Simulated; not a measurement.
# V2Te6Mo: the cost of one run

Computed with an electronic-structure code (DFT PBE, scalar-relativistic, plane waves, PAW, unless a step's input says otherwise).

2 further runs of the same task are left out: 1 that didn't finish, 1 set aside as unsound or not needed. Runs told in other sessions of the task aren't counted.

## 1. The system as given

Symmetry: P-6m2, No. 187, hexagonal system. The conventional cell has a = 2.705 Å, b = 2.705 Å, c = 39.944 Å, α = 90.00°, β = 90.00°, γ = 120.00°. V (site symmetry 3m) is surrounded by 6 Te at 2.07 Å. Around Te (site symmetry 3m) lie 3 V at 2.07 Å. Around Te (site symmetry 3m) lie 3 Mo at 2.07 Å. Around Mo (site symmetry -6m2) lie 6 Te at 2.07 Å.

Structure file:

```cif
data_structure
_symmetry_space_group_name_H-M 'P-6m2'
_symmetry_Int_Tables_number 187
_cell_length_a 2.7051
_cell_length_b 2.7051
_cell_length_c 39.9443
_cell_angle_alpha 90.000
_cell_angle_beta 90.000
_cell_angle_gamma 120.000
_cell_volume 253.13
loop_
_atom_site_label
_atom_site_type_symbol
_atom_site_symmetry_multiplicity
_atom_site_Wyckoff_symbol
_atom_site_fract_x
_atom_site_fract_y
_atom_site_fract_z
_atom_site_occupancy
V1 V 2 g 0.00000 0.00000 0.83333 1
Te1 Te 2 h 0.33333 0.66667 0.13262 1
Te2 Te 2 h 0.33333 0.66667 0.46595 1
Te3 Te 2 h 0.33333 0.66667 0.79929 1
Mo1 Mo 1 b 0.00000 0.00000 0.50000 1
```

The start is an ordering of an alloy on its end members' structure types: elements ordered on the sites of the Te2Mo type, V/Mo on Mo (P-6m2, No. 187).

## 2. Probe: one point on a coarse mesh

File input.yaml:

```yaml
crystal:
  lattice:
    - [2.70506228, 0.0, 0.0]
    - [-1.35253114, 2.34265266, 0.0]
    - [0.0, 0.0, 39.94429795]
  atoms:
    - { symbol: V, position: [0.0, 0.0, 0.83333333], spin: 2.0 }
    - { symbol: V, position: [0.0, 0.0, 0.16666667], spin: -2.0 }
    - { symbol: Te, position: [0.33333333, 0.66666667, 0.13261849] }
    - { symbol: Te, position: [0.33333333, 0.66666667, 0.46595182] }
    - { symbol: Te, position: [0.33333333, 0.66666667, 0.79928515] }
    - { symbol: Te, position: [0.33333333, 0.66666667, 0.86738151] }
    - { symbol: Te, position: [0.33333333, 0.66666667, 0.20071485] }
    - { symbol: Te, position: [0.33333333, 0.66666667, 0.53404818] }
    - { symbol: Mo, position: [0.0, 0.0, 0.5] }
basis:
  ecutwfc: 420
kpoints:
  mp_grid: { grid: [6, 6, 1] }
hamiltonian:
  xc: pbe
scf:
  occupations: { method: gaussian, width: 0.1 }
  lower_state_search: "off"
output:
  forces: true
  stress: true
  eigenvalues: true
  populations: true
magnetization:
  spin_polarized: true
```

Started as:

```console
> dft run input.yaml --threads 4 --pin off --max-ram 8192MiB --backend cpu --events-out ev --progress --plain --runs-dir out
```

What time and memory should one allow on 4 threads of Intel Xeon at 2.50GHz (Skylake/Cascade Lake), shared host?

About 2.3 min, with a peak of 0.94 GiB.
